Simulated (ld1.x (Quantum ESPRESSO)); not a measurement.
**Niobium: generating and testing a PAW potential**

Task: generate the file, and judge it by its errors in other configurations, its logarithmic derivatives, its ghosts and its cutoff.

Program: ld1.x (Quantum ESPRESSO) 7.5. Reference atom: LDA (PW92), scalar-relativistic, spherical and spin-unpolarised. All values are calculated.

### 1 Settings

The settings as typed:

| Quantity | Value |
| --- | --- |
| element | niobium (Nb, Z = 41) |
| type | PAW |
| frozen core | [Ar] 3d10 |
| valence charge | 13 |
| reference configuration | 4s2 4p6 4d4 5s0 5p0 (charge +1) |
| partial waves | 4s (bound): rcut 1.50, rcutus 1.80 bohr; 5s (bound, empty): rcut 1.50, rcutus 1.80 bohr; 4p (bound): rcut 1.95, rcutus 2.35 bohr; 5p (bound, empty): rcut 1.95, rcutus 2.35 bohr; 4d (bound): rcut 1.85, rcutus 2.15 bohr; 4d channel at 3.1 Ry: rcut 1.85, rcutus 2.15 bohr |
| local potential | all-electron potential smoothed inside 1.90 bohr (lloc = -1) |
| core correction | Bessel-smoothed model core inside 1.80 bohr |
| augmentation charge | BESSEL, radius 1.15 bohr |

### 2 The generation run

Contents of Nb.in:

```
 &input
   title='Nb', zed=41., rel=1, dft='PW', iswitch=3,
   config='[Kr] 4d4 5s0 5p0',
   nld=3, rlderiv=2.55, eminld=-7.0, emaxld=5.0, deld=0.02
 /
 &inputp
   pseudotype=3, lpaw=.true., tm=.true., lloc=-1, rcloc=1.90,
   nlcc=.true., new_core_ps=.true., rcore=1.80,
   which_augfun='BESSEL', rmatch_augfun=1.15,
   file_pseudopw='Nb.UPF', file_wfcaegen='ae.wfc', file_wfcncgen='nc.wfc', file_beta='beta', file_chi='chi', file_wfcusgen='us.wfc'
 /
6
4S  1  0   2.00   0.00  1.50  1.80  0.0
5S  2  0   0.00   0.00  1.50  1.80  0.0
4P  2  1   6.00   0.00  1.95  2.35  0.0
5P  3  1   0.00   0.00  1.95  2.35  0.0
4D  3  2   4.00   0.00  1.85  2.15  0.0
4D  3  2   0.00   3.10  1.85  2.15  0.0
 &test
   configts(1)='4s2 4p6 4d4 5s0 5p0'
 /
```

Run with:

```bash
ld1.x < Nb.in > Nb.out
```

The output, Nb.out (without the banner and most projector matrices):

```text
     Program LD1 v.7.5
     --------------------------- All-electron run ----------------------------

     Nb
     scalar relativistic calculation

     atomic number is 41.00
     dft =PW   lsd =0 sic =0 latt =0  beta=0.20 tr2=1.0E-14
     Exchange-correlation= PW
                           (   1   4   0   0   0   0   0)
     mesh =1227 r(mesh) = 100.62774 a.u. xmin = -7.00 dx = 0.01250
     1 Ry =  13.60569312 eV, c = 137.03599908

     n l     nl                  e(Ry)          e(Ha)          e(eV)
     1 0     1S 1( 2.00)     -1380.9185      -690.4592    -18788.3529
     2 0     2S 1( 2.00)      -193.6076       -96.8038     -2634.1651
     2 1     2P 1( 6.00)      -173.0608       -86.5304     -2354.6125
     3 0     3S 1( 2.00)       -32.6544       -16.3272      -444.2862
     3 1     3P 1( 6.00)       -25.9386       -12.9693      -352.9125
     4 0     4S 1( 2.00)        -4.7746        -2.3873       -64.9622
     4 1     4P 1( 6.00)        -3.0236        -1.5118       -41.1377
     3 2     3D 1(10.00)       -14.9220        -7.4610      -203.0236
     4 2     4D 1( 4.00)        -0.7017        -0.3508        -9.5470
     5 0     5S 1( 0.00)        -0.7148        -0.3574        -9.7257
     5 1     5P 1( 0.00)        -0.4345        -0.2172        -5.9110

     final scf error:  8.3E-15 reached in  31 iterations

     Etot =   -7630.583798 Ry,   -3815.291899 Ha, -103819.381499 eV

     Ekin =    7854.360872 Ry,    3927.180436 Ha,  106864.023701 eV
     Encl =  -18373.118457 Ry,   -9186.559228 Ha, -249979.011433 eV
     Eh   =    3116.997790 Ry,    1558.498895 Ha,   42408.915391 eV
     Exc  =    -228.824003 Ry,    -114.412001 Ha,   -3113.309157 eV

     normalization and overlap integrals

     s(1S/1S) =  1.000000  <r> =   0.0361  <r2> =    0.0018  r(max) =   0.0235
     s(2S/2S) =  1.000000  <r> =   0.1582  <r2> =    0.0295  r(max) =   0.1335
     s(2P/2P) =  1.000000  <r> =   0.1378  <r2> =    0.0232  r(max) =   0.1066
     s(3S/3S) =  1.000000  <r> =   0.4441  <r2> =    0.2261  r(max) =   0.3961
     s(3P/3P) =  1.000000  <r> =   0.4465  <r2> =    0.2322  r(max) =   0.3912
     s(4S/4S) =  1.000000  <r> =   1.1584  <r2> =    1.5242  r(max) =   1.0242
     s(4P/4P) =  1.000000  <r> =   1.3032  <r2> =    1.9534  r(max) =   1.1179
     s(3D/3D) =  1.000000  <r> =   0.4333  <r2> =    0.2265  r(max) =   0.3325
     s(4D/4D) =  1.000000  <r> =   2.0624  <r2> =    5.2163  r(max) =   1.4902
     s(5S/5S) =  1.000000  <r> =   3.3446  <r2> =   12.6487  r(max) =   2.8905
     s(5P/5P) =  1.000000  <r> =   4.2239  <r2> =   20.2652  r(max) =   3.6198

     ------------------------ End of All-electron run ------------------------

     --------------------- Generating PAW atomic setup --------------------

      Generating local potential from pseudized AE potential:
      Matching radius rcloc =   1.9000

      Local pseudo, rcloc= 1.890 Estimated cut-off energy=     6.77 Ry

      Computing core charge for nlcc:

       r > 1.82 : true rho core
      Core charge pseudized with two Bessel functions
      Integrated core pseudo-charge :   0.08
      Wfc-us  4S rcutus= 1.798  Estimated cut-off energy=    16.77 Ry
      Wfc-us  5S rcutus= 1.798  Estimated cut-off energy=    33.65 Ry
      Wfc-us  4P rcutus= 2.367  Estimated cut-off energy=    15.52 Ry
      Wfc-us  5P rcutus= 2.367  Estimated cut-off energy=    29.32 Ry
      Wfc-us  4D rcutus= 2.141  Estimated cut-off energy=    24.93 Ry
      Wfc-us  4D rcutus= 2.141  Estimated cut-off energy=    47.44 Ry

     Required augmentation: BESSEL   radius:    1.150000
     Suggested rho cutoff for augmentation:  73.71 Ry

     Estimated PAW energy = -324.758216 Ryd

     The PAW screened D coefficients
     5.04871     2.46643     0.00000     0.00000     0.00000     0.00000
     2.46643     1.02555     0.00000     0.00000     0.00000     0.00000
     0.00000     0.00000    -1.36617     0.79206     0.00000     0.00000
     0.00000     0.00000     0.79206     0.39594     0.00000     0.00000
     0.00000     0.00000     0.00000     0.00000    -0.29750    -0.01020
     0.00000     0.00000     0.00000     0.00000    -0.01020    -2.05203

     The PAW descreened D coefficients (US)
    -0.29401    -0.55348     0.00000     0.00000     0.00000     0.00000
    -0.55348    -0.53597     0.00000     0.00000     0.00000     0.00000
     0.00000     0.00000     4.62741    -1.87657     0.00000     0.00000
     0.00000     0.00000    -1.87657    -3.64189     0.00000     0.00000
     0.00000     0.00000     0.00000     0.00000     1.26049    -1.41748
     0.00000     0.00000     0.00000     0.00000    -1.41748    -7.22925

     ------------------- End of pseudopotential generation -------------------

     [... the all-electron block is printed once more ...]


     Computing logarithmic derivative in   2.53501
     Computing logarithmic derivative in   2.53501
     Computing the partial wave expansion
     R is outside the sphere for l=    0 j= 0.00
     R is outside the sphere for l=    0 j= 0.00
     R is outside the sphere for l=    1 j= 0.00
     R is outside the sphere for l=    1 j= 0.00
     R is outside the sphere for l=    2 j= 0.00
     R is outside the sphere for l=    2 j= 0.00

     ---------------------- Testing the pseudopotential ----------------------

     Nb
     scalar relativistic calculation

     atomic number is 41.00   valence charge is 13.00
     dft = SLA  PW   NOGX NOGC   lsd =0 sic =0 latt =0  beta=0.20 tr2=1.0E-14
     mesh =1227 r(mesh) = 100.62774 xmin = -7.00 dx = 0.01250

     n l     nl             e AE (Ry)        e PS (Ry)    De AE-PS (Ry)
     1 0     4S   1( 2.00)       -4.77463       -4.77463       -0.00000
     2 1     4P   1( 6.00)       -3.02356       -3.02356        0.00000
     3 2     4D   1( 4.00)       -0.70169       -0.70169        0.00000
     2 0     5S   1( 0.00)       -0.71483       -0.71483       -0.00000
     3 1     5P   1( 0.00)       -0.43445       -0.43445       -0.00000

     eps = 2.1E-15  iter =  6

     Etot =   -7630.583798 Ry,   -3815.291899 Ha, -103819.381499 eV
     Etotps =  -324.758214 Ry,    -162.379107 Ha,   -4418.560605 eV

     Ekin =     164.129756 Ry,      82.064878 Ha,    2233.099099 eV
     Encl =    -346.934288 Ry,    -173.467144 Ha,   -4720.281454 eV
     Ehrt =      86.870317 Ry,      43.435158 Ha,    1181.930872 eV
     Ecxc =    -228.824000 Ry,    -114.412000 Ha,   -3113.309122 eV
     (Ecc =      -0.028940 Ry,      -0.014470 Ha,      -0.393745 eV)

     ---------------------- End of pseudopotential test ----------------------
```

Run time: 2.5 s. Hardware: 1 thread, shared host. (Generation and the later configuration tests together.)

Partial waves on a coarse radial grid (AE all-electron, PS pseudo):

```
r (bohr)    5p AE    5p PS    4s AE   4s PS
   0.118   0.0687   0.0275   0.3602  0.2820
   0.235  -0.1004   0.1049  -0.3169  0.5457
   0.353  -0.1406   0.2210  -0.5729  0.7809
   0.470  -0.0599   0.3558  -0.2548  0.9718
   0.588   0.0563   0.4903   0.2342  1.1136
   0.705   0.1551   0.6020   0.6490  1.1999
   0.822   0.2187   0.6758   0.9193  1.2327
   0.940   0.2451   0.7017   1.0510  1.2161
   1.058   0.2393   0.6758   1.0743  1.1578
   1.175   0.2096   0.6038   1.0270  1.0689
   1.292   0.1633   0.4960   0.9391  0.9602
   1.410   0.1062   0.3654   0.8316  0.8416
   1.528   0.0436   0.2276   0.7197  0.7235
   1.645  -0.0204   0.0970   0.6131  0.6140
   1.763  -0.0843  -0.0195   0.5148  0.5149
   1.880  -0.1452  -0.1156   0.4285  0.4285
   1.998  -0.2031  -0.1931   0.3532  0.3532
   2.115  -0.2563  -0.2544   0.2896  0.2896
   2.232  -0.3048  -0.3047   0.2362  0.2362
   2.350  -0.3489  -0.3489   0.1915  0.1915
   2.468  -0.3880  -0.3880   0.1546  0.1546
   2.585  -0.4219  -0.4219   0.1246  0.1246
   2.702  -0.4512  -0.4512   0.1002  0.1002
   2.820  -0.4763  -0.4763   0.0801  0.0801
   2.938  -0.4970  -0.4970   0.0640  0.0640
   3.055  -0.5136  -0.5136   0.0511  0.0511
```

### 3 Transferability test

Contents of Nb.test.in:

```
 &input
   title='Nb', zed=41., rel=1, dft='PW', iswitch=2,
   config='[Kr] 4d4 5s0 5p0'
 /
 &test
   file_pseudo='Nb.UPF', nconf=10,
   configts(1)='4s2 4p6 4d4 5s0 5p0',
   configts(2)='4s2 4p6 4d4 5s1 5p0',
   configts(3)='4s2 4p6 4d3 5s0 5p0',
   configts(4)='4s2 4p6 4d2 5s0 5p0',
   configts(5)='4s2 4p6 4d4.5 5s0.5 5p0',
   configts(6)='4s2 4p6 4d3 5s1 5p1',
   configts(7)='4s2 4p6 4d3 5s2 5p0',
   configts(8)='4s2 4p5 4d4 5s1 5p0',
   configts(9)='4s2 4p6 4d4 5s0 5p0', lsdts(9)=1,
   configts(10)='4s2 4p6 4d4 5s1 5p0', lsdts(10)=1
 /
```

Run with:

```bash
ld1.x < Nb.test.in > Nb.test.out
```

Nb.test.out, the pseudopotential blocks:

```text
     ---------------------- Testing the pseudopotential ----------------------

     Nb
     scalar relativistic calculation

     atomic number is 41.00   valence charge is 13.00
     dft =SLA  PW   NOGX NOGC   lsd =0 sic =0 latt =0  beta=0.20 tr2=1.0E-14
     mesh =1227 r(mesh) = 100.62774 xmin = -7.00 dx = 0.01250

     n l     nl             e AE (Ry)        e PS (Ry)    De AE-PS (Ry)
     1 0     4S   1( 2.00)       -4.77463       -4.77463       -0.00000
     2 1     4P   1( 6.00)       -3.02356       -3.02356        0.00000
     3 2     4D   1( 4.00)       -0.70169       -0.70169        0.00000
     2 0     5S   1( 0.00)       -0.71483       -0.71483       -0.00000
     3 1     5P   1( 0.00)       -0.43445       -0.43445       -0.00000

     eps = 1.6E-15  iter =  6

     Etot =   -7630.583798 Ry,   -3815.291899 Ha, -103819.381499 eV
     Etotps =  -324.758214 Ry,    -162.379107 Ha,   -4418.560603 eV

     Ekin =     164.129766 Ry,      82.064883 Ha,    2233.099222 eV
     Encl =    -346.934296 Ry,    -173.467148 Ha,   -4720.281571 eV
     Ehrt =      86.870317 Ry,      43.435158 Ha,    1181.930873 eV
     Ecxc =    -228.824000 Ry,    -114.412000 Ha,   -3113.309126 eV
     (Ecc =      -0.028940 Ry,      -0.014470 Ha,      -0.393745 eV)

     ---------------------- End of pseudopotential test ----------------------

     ---------------------- Testing the pseudopotential ----------------------

     Nb
     scalar relativistic calculation

     atomic number is 41.00   valence charge is 13.00
     dft =SLA  PW   NOGX NOGC   lsd =0 sic =0 latt =0  beta=0.20 tr2=1.0E-14
     mesh =1227 r(mesh) = 100.62774 xmin = -7.00 dx = 0.01250

     n l     nl             e AE (Ry)        e PS (Ry)    De AE-PS (Ry)
     1 0     4S   1( 2.00)       -4.29700       -4.30650        0.00950  !
     2 1     4P   1( 6.00)       -2.54390       -2.54606        0.00216
     3 2     4D   1( 4.00)       -0.23575       -0.23619        0.00044
     2 0     5S   1( 1.00)       -0.30832       -0.30768       -0.00064
     3 1     5P   1( 0.00)       -0.08972       -0.09126        0.00154

     eps = 9.1E-15  iter = 24

     Etot =   -7631.091569 Ry,   -3815.545785 Ha, -103826.290083 eV
     Etotps =  -325.265740 Ry,    -162.632870 Ha,   -4425.465846 eV
     dEtot_ae =      -0.507772 Ry
     dEtot_ps =      -0.507526 Ry,   Delta E=      -0.000246 Ry

     Ekin =     162.838909 Ry,      81.419455 Ha,    2215.536230 eV
     Encl =    -351.893789 Ry,    -175.946895 Ha,   -4787.758906 eV
     Ehrt =      92.816130 Ry,      46.408065 Ha,    1262.827783 eV
     Ecxc =    -229.026991 Ry,    -114.513495 Ha,   -3116.070953 eV
     (Ecc =      -0.028940 Ry,      -0.014470 Ha,      -0.393745 eV)

     ---------------------- End of pseudopotential test ----------------------

     ---------------------- Testing the pseudopotential ----------------------

     Nb
     scalar relativistic calculation

     atomic number is 41.00   valence charge is 13.00
     dft =SLA  PW   NOGX NOGC   lsd =0 sic =0 latt =0  beta=0.20 tr2=1.0E-14
     mesh =1227 r(mesh) = 100.62774 xmin = -7.00 dx = 0.01250

     n l     nl             e AE (Ry)        e PS (Ry)    De AE-PS (Ry)
     1 0     4S   1( 2.00)       -5.58719       -5.61263        0.02545  !
     2 1     4P   1( 6.00)       -3.82330       -3.83280        0.00950  !
     3 2     4D   1( 3.00)       -1.42025       -1.42683        0.00659  !
     2 0     5S   1( 0.00)       -1.26362       -1.26327       -0.00035
     3 1     5P   1( 0.00)       -0.90638       -0.91524        0.00886  !

     eps = 4.4E-15  iter = 22

     Etot =   -7629.534689 Ry,   -3814.767344 Ha, -103805.107646 eV
     Etotps =  -323.707156 Ry,    -161.853578 Ha,   -4404.260227 eV
     dEtot_ae =       1.049109 Ry
     dEtot_ps =       1.051058 Ry,   Delta E=      -0.001949 Ry

     Ekin =     159.197767 Ry,      79.598883 Ha,    2165.995960 eV
     Encl =    -332.531176 Ry,    -166.265588 Ha,   -4524.317137 eV
     Ehrt =      77.616421 Ry,      38.808210 Ha,    1056.025199 eV
     Ecxc =    -227.990167 Ry,    -113.995084 Ha,   -3101.964249 eV
     (Ecc =      -0.028940 Ry,      -0.014470 Ha,      -0.393745 eV)

     ---------------------- End of pseudopotential test ----------------------
```

7 tests gave no usable energy difference (4s2 4p6 4d2 5s0 5p0; 4s2 4p6 4d4.5 5s0.5 5p0; 4s2 4p6 4d3 5s1 5p1; 4s2 4p6 4d3 5s2 5p0; others); the test run stopped with "negative rho".

Energies count from the reference configuration 4s2 4p6 4d4 5s0 5p0; the error is all-electron less pseudo.

| valence configuration | charge | ΔE all-electron (eV) | error AE − PS (meV) |
| --- | --- | --- | --- |
| 4s2 4p6 4d4 5s1 5p0 | 0 | -6.909 | -3.3 |
| 4s2 4p6 4d3 5s0 5p0 | +2 | 14.274 | -27 |

### 4 Scattering by logarithmic derivatives

Taken from the files of the generation run. The phase is arctan(r·u′/u) with u = r·R, unwrapped, with energies in Ry. A pole is an energy at which the radial function vanishes at the test radius. The pseudo phase is shifted by a multiple of π to meet the all-electron one at the reference energy. Levels narrower than the energy grid can be missing from the poles. Left out: s, p, where the overlap operator is not positive , so their phases aren't trusted. The last column is the largest difference on the grid between −1 and +1 Ry.

| channel | radius (bohr) | reference (Ry) | poles AE | poles PS | window around the reference with phases within 0.05 rad (Ry) | largest difference near zero (rad) |
| --- | --- | --- | --- | --- | --- | --- |
| d | 2.54 | -0.70 | 0.02 | 0.01 | the whole range | 0.010 |

Phases (rad) along the scan:

```
E (Ry)    d AE    d PS
 -7.00   1.414   1.412
 -6.48   1.407   1.405
 -5.96   1.399   1.397
 -5.44   1.390   1.387
 -4.92   1.378   1.376
 -4.40   1.365   1.362
 -3.88   1.347   1.344
 -3.36   1.325   1.321
 -2.84   1.293   1.288
 -2.32   1.242   1.237
 -1.80   1.146   1.139
 -1.28   0.862   0.853
 -0.76  -0.669  -0.670
 -0.24  -1.459  -1.463
  0.28  -1.642  -1.649
  0.80  -1.747  -1.757
  1.32  -1.853  -1.866
  1.84  -2.013  -2.029
  2.36  -2.369  -2.388
  2.88  -3.313  -3.318
  3.40  -4.113  -4.117
  3.92  -4.395  -4.410
  4.44  -4.521  -4.548
  4.96  -4.594  -4.634
```

### 5 Cutoff and ghost test in a Bessel basis

This step uses the generator's waves and projectors in a separate script. Basis: spherical Bessel functions vanishing at 20 bohr, q² up to the cutoff; potential fixed at the reference.

No cutoffs are read. The overlap operator is not positive in s, p (lowest eigenvalue -1.666), so the test is not defined there. The ghost test is not conclusive.

### 6 Outcome

```
                                                quantity                                                value
                                                 cutoffs                                       not determined
                                            bound ghosts                                       not determined
                            largest test error (AE − PS)  -27 meV, for 4s2 4p6 4d3 5s0 5p0 (7 tests unsolved)
largest phase difference near zero energy, channels read                                            0.010 rad
         lowest eigenvalue of the overlap (Bessel basis)                                           -1.666 (p)
```

In words: The overlap operator is not positive definite in s, p, so a plane-wave run would break down once the basis is large enough. The worst unpolarised test, 4s2 4p6 4d3 5s0 5p0, is off by 27 meV on 14.3 eV; by total energies transferability rates as fair where solved. The test run broke off, so later configurations gave nothing; the verdict rests on few tests. No cutoffs are read. Ghosts could not be judged. Near zero energy the phases of the channels with partial waves that could be evaluated agree within 0.010 rad. All of this concerns the isolated atom, not yet a solid.
